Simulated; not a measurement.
This script drives the DFT code, driven from Python.

The script, `run_scan.py`:
```python
# -*- coding: utf-8 -*-
"""Stretching a bond of C2H6BN, the rest held rigid."""

import dft as az
import numpy as np


def main():
    geometry_ang = [
        ("C", (-0.3661, 1.0965, 0.3712)),
        ("N", (0.5, 0.3484, -0.4758)),
        ("B", (-0.2739, -0.9256, -1.0348)),
        ("C", (0.9, -0.8989, 0.1171)),
        ("H", (-1.1882, 0.5351, 0.8769)),
        ("H", (0.1744, 1.7151, 1.116)),
        ("H", (-0.9074, 1.8877, -0.2764)),
        ("H", (-1.0083, -1.4388, -1.7099)),
        ("H", (0.4308, -1.0792, 1.1849)),
        ("H", (1.8218, -1.2915, -0.1662)),
    ]
    mol = az.Crystal.molecule()
    for symbol, xyz in geometry_ang:
        mol = mol.atom(symbol, xyz)

    symbols = [site.symbol for site in mol.cartesian_sites]
    start = np.array([site.position_ang for site in mol.cartesian_sites])
    axis = (start[4] - start[0]) / np.linalg.norm(start[4] - start[0])
    moving = [4]
    lengths, energies = [0.983, 1.027, 1.072, 1.117, 1.161, 1.206, 1.251, 1.318], []
    for length in lengths:
        xyz = start.copy()
        xyz[moving] += (length - np.linalg.norm(start[4] - start[0])) * axis
        point = az.Crystal.molecule()
        for symbol, place in zip(symbols, xyz):
            point = point.atom(symbol, place.tolist())
        setup = point.calculation().basis(gaussian="def2-SVP").functional("PBE")
        summary = setup.run(threads=1, pin="off").report
        energies.append(summary["free_energy_ev"])
        print(f"r = {length:6.3f} A  E = {energies[-1]:.5f} eV  <S^2> = {abs(summary['mean_field']['state']['spin_squared']):.3f}")

    # quartic fit about the minimum
    fit = np.polynomial.Polynomial.fit(lengths, np.array(energies) - min(energies), 4).convert()
    roots = [r.real for r in fit.deriv().roots() if abs(r.imag) < 1e-9 and fit.deriv(2)(r.real) > 0]
    r_e = min(roots, key=lambda r: abs(r - lengths[int(np.argmin(energies))]))
    print(f"minimum of the fit at {r_e:.4f} A, force constant {fit.deriv(2)(r_e):.2f} eV/A^2")


if __name__ == "__main__":
    main()
```

It is started by `python run_scan.py`. 

It took about 15 s, with a peak of 0.18 GiB, for 8 runs of the engine.

```console
$ python run_scan.py
r =  0.983 A  E = -4326.02358 eV  <S^2> = 0.000
r =  1.027 A  E = -4326.22941 eV  <S^2> = 0.000
r =  1.072 A  E = -4326.34061 eV  <S^2> = 0.000
r =  1.117 A  E = -4326.37426 eV  <S^2> = 0.000
r =  1.161 A  E = -4326.34976 eV  <S^2> = 0.000
r =  1.206 A  E = -4326.28029 eV  <S^2> = 0.000
r =  1.251 A  E = -4326.17731 eV  <S^2> = 0.000
r =  1.318 A  E = -4325.98097 eV  <S^2> = 0.000
minimum of the fit at 1.1178 A, force constant 29.12 eV/A^2
```

Total energies depend on the basis set; only differences at equal settings carry meaning. The rest of the molecule is held rigid at a force-field or estimated start geometry, and the basis set is modest; single-reference methods fail as a bond breaks. The orbitals are restricted, so S² is zero by construction.

Hardware used for the timed run behind this: one thread of Arm Neoverse V1. The host was shared with other jobs. The program was a development build.
